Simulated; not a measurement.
# Ir2Rh: properties of a relaxed candidate

Aim: for this structure of Ir2Rh, compute bands, density of states and charges, tighten the relaxation, compute its phonons and repeat the electronic structure at other levels of theory.

Method: DFT PBE, scalar-relativistic, plane waves, PAW, unless a step names another level.

3 further runs of the same task are left out: 2 that didn't finish, 1 set aside as unsound or not needed.

## (1) The system as given

It takes space group P6_3/mmc (No. 194, hexagonal). Conventional cell: a = 2.740 Å, b = 2.740 Å, c = 13.288 Å, α = 90.00°, β = 90.00°, γ = 120.00°. Ir (site symmetry 3m) is surrounded by 9 Ir at 2.71 to 2.74 Å and 3 Rh at 2.73 Å. Around Rh (site symmetry -6m2) lie 6 Ir at 2.73 Å and 6 Rh at 2.74 Å.

Structure file:

```
CELL_PARAMETERS angstrom
2.73984 0.00000 0.00000
-1.36992 2.37277 0.00000
0.00000 0.00000 13.28791
ATOMIC_POSITIONS crystal
Ir 0.33333 0.66667 0.91709
Ir 0.33333 0.66667 0.58291
Ir 0.66667 0.33333 0.08291
Ir 0.66667 0.33333 0.41709
Rh 0.33333 0.66667 0.25000
Rh 0.66667 0.33333 0.75000
```

It is the end of an earlier relaxation with the same method, from a generated guess; it is a trial structure. At a tolerance of 0.05 Å it has space group P6_3/mmc (No. 194); it has 14.40 Å³/atom, an uncorrected energy of +0.04 eV/atom over the elements.

## (2) Bands, states and charges

input.yaml reads:

```yaml
crystal:
  lattice:
    - [2.7398397551, 0.0, 0.0]
    - [-1.3699198775, 2.3727708302, 0.0]
    - [0.0, 0.0, 13.2879064706]
  atoms:
    - { symbol: Ir, position: [0.3333333333, 0.6666666667, 0.9170893327] }
    - { symbol: Ir, position: [0.3333333333, 0.6666666667, 0.5829106673] }
    - { symbol: Ir, position: [0.6666666667, 0.3333333333, 0.0829106673] }
    - { symbol: Ir, position: [0.6666666667, 0.3333333333, 0.4170893327] }
    - { symbol: Rh, position: [0.3333333333, 0.6666666667, 0.25] }
    - { symbol: Rh, position: [0.6666666667, 0.3333333333, 0.75] }
basis:
  ecutwfc: 420
kpoints:
  mp_grid: { grid: [18, 18, 4] }
  band_path:
    path:
      - [[0.0, 0.0, 0.0], [0.5, 0.0, 0.0], [0.33333333, 0.33333333, 0.0], [0.0, 0.0, 0.0], [0.0, 0.0, 0.5], [0.5, 0.0, 0.5], [0.33333333, 0.33333333, 0.5], [0.0, 0.0, 0.5]]
      - [[0.5, 0.0, 0.5], [0.5, 0.0, 0.0]]
      - [[0.33333333, 0.33333333, 0.5], [0.33333333, 0.33333333, 0.0]]
    npoints: 14
hamiltonian:
  xc: pbe
scf:
  occupations: { method: gaussian, width: 0.1 }
  n_extra_bands: 15
output:
  forces: true
  stress: true
  eigenvalues: true
  populations: true
  dos: { projected: true, de: 0.02, nscf_kmesh: { grid: [22, 22, 5] } }
  bader: true
```

Command:

```console
> dft run input.yaml --threads 1 --pin off --max-ram 2560MiB --backend cpu --events-out ev --progress --plain --runs-dir out
```

Output:

```text
Warning: RAYON_NUM_THREADS=1 ignored (pool sized by the plan → 1); use --threads N
scf.n_extra_bands = 15 over 51 filled bands (N_el = 102.0): the run solves 66 bands
Engine: dft, x86_64-unknown-linux-gnu
Pseudopotentials: kind: paw
Pseudopotential: Ir, paw, valence charge 17, recommended cutoff 420 eV (normal), Ir.paw
Pseudopotential: Rh, paw, valence charge 17, recommended cutoff 420 eV (normal), Rh.paw
Functional definition: PBE
  parameter kappa = 0.804
  parameter beta = 0.06672455060314922
  exchange = pbe_x(kappa = kappa, mu = beta*pi^2/3)
  correlation = pbe_c(beta = beta)
Crystal: 6 atoms, lattice volume = 86.385 Å³
Basis set: ecut = 420 eV, 1695 PW (Γ), exchange–correlation on 40×40×180 points (8 copies of the dense FFT grid, shifted against one another)
Bands: 66, of which v1, the nominal top of the filled ones, is band 51 counted from 1 (50 counted from 0)
Symmetry: 24 space group operations
Space group: P63/mmc (ITA 194), of the structure as read, at distance tolerance 4.4e-5 Å
k-points: 111 of 1296
Non-local potential: Ir, projectors of the file, l = 0: 3, l = 1: 2, l = 2: 2, l = 3: 1
Non-local potential: Rh, projectors of the file, l = 0: 3, l = 1: 2, l = 2: 2, l = 3: 1
PAW form: soft (Blöchl's): semilocal exchange-correlation on the pseudo side does not see the compensation charge
PAW one-centre angular grid: Ir, 590 points (default); XC on 64 Gauss nodes
PAW one-centre angular grid: Rh, 590 points (default); XC on 64 Gauss nodes
Initial density: superposition of atomic densities (neutral atoms: chi_scale 0, normalization atom), corrected by the library's trained network
Initial wavefunctions: pseudopotential atomic-orbital guess
Functional: x = pbe(κ = 0.804, μ = 0.2195149727645171), c = pbe(β = 0.06672455060314922)
SCF iter   1: F=—  HF=-60546.792949 eV  |F-HF|=—  |Δ(HF+E_count)|=         —  Δρ=1.17e-2  dr2=2.30e-1  ethr=1.77e-3  ⟨swp⟩=5.5  Hψ=24202  notcnv=0  defer=272
preconditioner: auto → Kerker (q_TF=auto, 2.805 Å⁻¹)  [metal: Δε(μ)=0.012 eV  Ē_g=9.192 eV  σ=0.100 eV  W_gap=0.07  n_scr=28 (ndim 8)  ℏωp=29.4 eV  f_vac=0.000  D(μ)=6.72/eV (n_scr^D=80)]
SCF iter   2: F=—  HF=-60546.795888 eV  |F-HF|=—  |Δ(HF+E_count)|=   2.94e-3  Δρ=6.21e-3  dr2=7.76e-2  ethr=2.25e-4  ⟨swp⟩=1.0  Hψ=8436  notcnv=0  defer=321
SCF iter   3: F=—  HF=-60546.796033 eV  |F-HF|=—  |Δ(HF+E_count)|=   1.46e-4  Δρ=8.31e-4  dr2=3.01e-3  ethr=7.61e-5  ⟨swp⟩=1.0  Hψ=6618  notcnv=0  defer=321
SCF iter   4: F=—  HF=-60546.795836 eV  |F-HF|=—  |Δ(HF+E_count)|=   1.98e-4  Δρ=2.68e-4  dr2=1.65e-4  ethr=2.95e-6  ⟨swp⟩=1.3  Hψ=6710  notcnv=0  defer=321
SCF iter   5: F=—  HF=-60546.795822 eV  |F-HF|=—  |Δ(HF+E_count)|=   1.39e-5  Δρ=7.97e-5  dr2=1.42e-5  ethr=1.62e-7  ⟨swp⟩=2.1  Hψ=8898  notcnv=0  defer=321
SCF iter   6: F=—  HF=-60546.795900 eV  |F-HF|=—  |Δ(HF+E_count)|=   7.84e-5  Δρ=2.51e-5  dr2=2.84e-7  ethr=1.39e-8  ⟨swp⟩=1.4  Hψ=6846  notcnv=0  defer=321
SCF iter   7: F=-60546.795900 eV  HF=-60546.795900 eV  |F-HF|=1.02e-8  |Δ(HF+E_count)|=   3.12e-9  Δρ=1.15e-5  dr2=2.96e-8  ethr=9.80e-11  ⟨swp⟩=9.5  Hψ=29135  notcnv=0
SCF 1 converged in 7 iterations: F = -60546.795900 eV  dr2 = 2.96e-8
NSCF: frozen V_eff on 129 k-points
NSCF: frozen V_eff on 156 k-points
SCF converged after 7 iterations
Free energy (F): -60546.795900 eV
Harris-Foulkes:  -60546.795900 eV  (|F-HF|=1.02e-8)
Internal energy: -60546.761554 eV  (E = F + TS)
E sigma→0 (E₀):  -60546.778727 eV
Entropy (-TS):   -0.034346 eV (-5.724 meV/atom)
Fermi energy:    23.960916 eV
--- Per-component energies (eV) ---
  E_band       = -570.065323
  E_kinetic    = 3634.844878
  E_local      = -7577.413847  (includes V_loc(G=0)·N_el)
  E_nonlocal   = 999.561819
  E_hartree    = 2799.054331
  E_xc         = -1514.486768
  E_vxc        = -1755.949840  (∫ρ·V_xc dr)
  E_paw        = -44067.117853  (= ΣΔE_a)
  E_vpaw       = -1469.220453  (= ΣTr[D̂ρ^β])
  E_aug_tail   = 0.001981  (compensation charges beyond the density's cutoff)
  E_ewald      = -14821.206094
  E_smearing   = -0.034346  (= −TS)
  E_closure    = 0.000000  (closes the sum)
  Σ components = -60546.795900   (vs F -60546.795900, Δ=0.00e0)
--- Forces (eV/Å), atoms counted from 1 ---
  atom   1  Ir    -0.00000000     0.00000000     0.00101699
  atom   2  Ir    -0.00000000     0.00000000    -0.00101699
  atom   3  Ir     0.00000000    -0.00000000    -0.00101699
  atom   4  Ir     0.00000000    -0.00000000     0.00101699
  atom   5  Rh    -0.00000000     0.00000000     0.00000000
  atom   6  Rh     0.00000000    -0.00000000     0.00000000
  max |Σ_I F_I| component: 3.70e-17 eV/Å
--- Stress (GPa, compression-positive) ---
       -0.003377      -0.000000       0.000000
       -0.000000      -0.003377       0.000000
        0.000000       0.000000      -0.008122
  P = ⅓ Tr σ = -0.0050 GPa (-0.050 kbar)
--- Band table (eV; the first three rows and the last of 111) ---
  k-point 0: bands = ["-68.8724", "-68.8724", "-68.8390", "-68.8390", "-54.9237", "-54.9237", "-25.9733", "-25.9572", "-25.5835", "-25.5639", "-25.4672", "-25.4672", "-25.4669", "-25.4669", "-25.4090", "-25.4090", "-25.4086", "-25.4086", "-22.8443", "-22.8405", "-22.5375", "-22.5375", "-22.5375", "-22.5375", "13.7031", "14.2394", "15.4339", "16.0138", "17.2034", "17.5769", "19.9019", "20.1548", "20.1548", "20.2964", "20.3594", "20.3594", "20.3833", "20.3833", "20.4764", "20.5086", "20.5086", "21.0055", "21.0164", "21.0164", "21.0931", "21.2240", "21.2240", "21.8285", "21.8285", "22.8191", "22.8191", "22.8519", "22.8519", "23.7323", "23.8669", "23.8669", "24.1408", "24.1408", "24.2163", "24.2163", "31.4172", "35.5645", "35.9793", "37.2404", "37.7045", "38.0719"]
  k-point 1: bands = ["-68.8724", "-68.8724", "-68.8390", "-68.8390", "-54.9237", "-54.9237", "-25.9710", "-25.9596", "-25.5805", "-25.5667", "-25.4672", "-25.4672", "-25.4669", "-25.4669", "-25.4089", "-25.4089", "-25.4087", "-25.4087", "-22.8437", "-22.8411", "-22.5375", "-22.5375", "-22.5375", "-22.5375", "13.7610", "14.1276", "15.5586", "15.9555", "17.2549", "17.5221", "19.9131", "20.1770", "20.1770", "20.3160", "20.3160", "20.3169", "20.3460", "20.4028", "20.4028", "20.4966", "20.4966", "20.5742", "21.0460", "21.0460", "21.1944", "21.1944", "21.8539", "21.9207", "21.9207", "22.4793", "22.4793", "23.1897", "23.1897", "23.4406", "23.7559", "23.7559", "24.1749", "24.1749", "24.2166", "24.2166", "31.8111", "34.2233", "37.1131", "37.2991", "37.7710", "38.0028"]
  k-point 2: bands = ["-68.8724", "-68.8724", "-68.8390", "-68.8390", "-54.9237", "-54.9237", "-25.9654", "-25.9654", "-25.5735", "-25.5735", "-25.4671", "-25.4671", "-25.4671", "-25.4671", "-25.4088", "-25.4088", "-25.4088", "-25.4088", "-22.8424", "-22.8424", "-22.5375", "-22.5375", "-22.5375", "-22.5375", "13.9209", "13.9209", "15.7868", "15.7868", "17.3865", "17.3865", "20.0218", "20.0218", "20.2377", "20.2377", "20.2377", "20.2377", "20.4485", "20.4485", "20.4513", "20.4513", "20.4513", "20.4513", "21.1208", "21.1208", "21.1208", "21.1208", "22.1588", "22.1588", "22.1588", "22.1588", "22.7228", "22.7228", "23.5081", "23.5081", "23.5081", "23.5081", "24.2082", "24.2082", "24.2082", "24.2082", "32.8374", "32.8374", "37.4219", "37.4219", "37.9223", "37.9223"]
  k-point 110: bands = ["-68.8124", "-68.8124", "-68.8124", "-68.8124", "-54.8573", "-54.8573", "-25.8899", "-25.8899", "-25.8845", "-25.8845", "-25.8788", "-25.8788", "-25.7601", "-25.7601", "-25.6213", "-25.6213", "-25.6151", "-25.6151", "-22.8595", "-22.8595", "-22.8569", "-22.8569", "-22.7841", "-22.7841", "17.8943", "17.8943", "18.2617", "18.2617", "18.4356", "18.4356", "18.7604", "18.7604", "19.0449", "19.0449", "19.4686", "19.4686", "20.1032", "20.1032", "20.3028", "20.3028", "20.4940", "20.4940", "21.7357", "21.7357", "21.9442", "21.9442", "23.6533", "23.6533", "23.8912", "23.8912", "24.1063", "24.1063", "24.2773", "24.2773", "28.7664", "28.7664", "29.5289", "29.5289", "30.6319", "30.6319", "31.0717", "31.0717", "32.4748", "32.4748", "33.5541", "33.5541"]
--- Löwdin populations: 6 sites ---
  site symbol       q [e]
     0     Ir     16.7620
     1     Ir     16.7620
     2     Ir     16.7620
     3     Ir     16.7620
     4     Rh     16.9701
     5     Rh     16.9701
  spilling = 0.009919 (of n_electrons = 102.000000)
--- Bader charges: 6 sites ---
  site symbol  charge [e]  shift [e]
     0     Ir     -0.0330     0.0001
     1     Ir     -0.0331     0.0001
     2     Ir     -0.0330     0.0001
     3     Ir     -0.0330     0.0001
     4     Rh      0.0661     0.0002
     5     Rh      0.0661     0.0002
  estimated error of the sums over rays = 1.7e-4 e
```

Run time: 2.8 min. Hardware: 1 thread of AMD EPYC 7R43 (Zen 3), shared host; peak memory 0.87 GiB.

Site by site:

| atom | Löwdin electrons | Bader charge (e) | Bader volume (Å³) |
| --- | --- | --- | --- |
| Ir1 | 16.76 | -0.03 | 14.8 |
| Ir2 | 16.76 | -0.03 | 14.8 |
| Ir3 | 16.76 | -0.03 | 14.8 |
| Ir4 | 16.76 | -0.03 | 14.8 |
| Rh5 | 16.97 | +0.07 | 13.7 |
| Rh6 | 16.97 | +0.07 | 13.7 |

The Löwdin counts miss 1.01 of the 102 electrons, which the atomic orbitals do not span, so they are no charges.

From bands.tsv, the levels nearest the Fermi level at the path's corners, in eV from the Fermi level:

```tsv
point	band 47	band 48	band 49	band 50	band 51	band 52	band 53	band 54
Γ	-2.74	-2.13	-2.13	-1.14	-1.14	-1.11	-1.11	-0.23
M	0.37	0.43	0.61	0.84	0.92	0.93	0.96	1.11
K	-1.32	-0.11	-0.11	0.20	0.20	0.28	0.30	0.30
Γ	-2.74	-2.13	-2.13	-1.14	-1.14	-1.11	-1.11	-0.23
A	-1.80	-1.80	-1.80	-1.80	-1.24	-1.24	-0.45	-0.45
L	0.24	0.24	0.49	0.49	0.93	0.93	1.12	1.12
H	-0.31	-0.31	-0.07	-0.07	0.14	0.14	0.32	0.32
A	-1.80	-1.80	-1.80	-1.80	-1.24	-1.24	-0.45	-0.45
L	0.24	0.24	0.49	0.49	0.93	0.93	1.12	1.12
M	0.37	0.43	0.61	0.84	0.92	0.93	0.96	1.11
H	-0.31	-0.31	-0.07	-0.07	0.14	0.14	0.32	0.32
K	-1.32	-0.11	-0.11	0.20	0.20	0.28	0.30	0.30
```

States per cell in windows of 1 eV, from dos.tsv and pdos.tsv (zero at the Fermi level):

```
from  to  total  Ir 6s  Ir 5d  Rh 4d
  -8  -7   2.48   0.93   1.20   0.19
  -7  -6   6.02   0.71   4.15   0.75
  -6  -5   6.58   0.28   4.06   1.78
  -5  -4   7.49   0.20   4.58   2.37
  -4  -3   9.52   0.28   5.75   3.15
  -3  -2   9.08   0.25   4.88   3.48
  -2  -1   5.64   0.14   3.00   2.18
  -1   0   6.20   0.10   3.50   2.40
   0   1   9.15   0.21   5.95   2.80
   1   2   1.89   0.30   0.98   0.27
   2   3   1.61   0.36   0.54   0.16
   3   4   1.44   0.36   0.34   0.09
   4   5   1.51   0.45   0.23   0.07
   5   6   1.27   0.32   0.12   0.04
```

A further 49 or so states lie below the table's range.

[end of part 1 of 4]
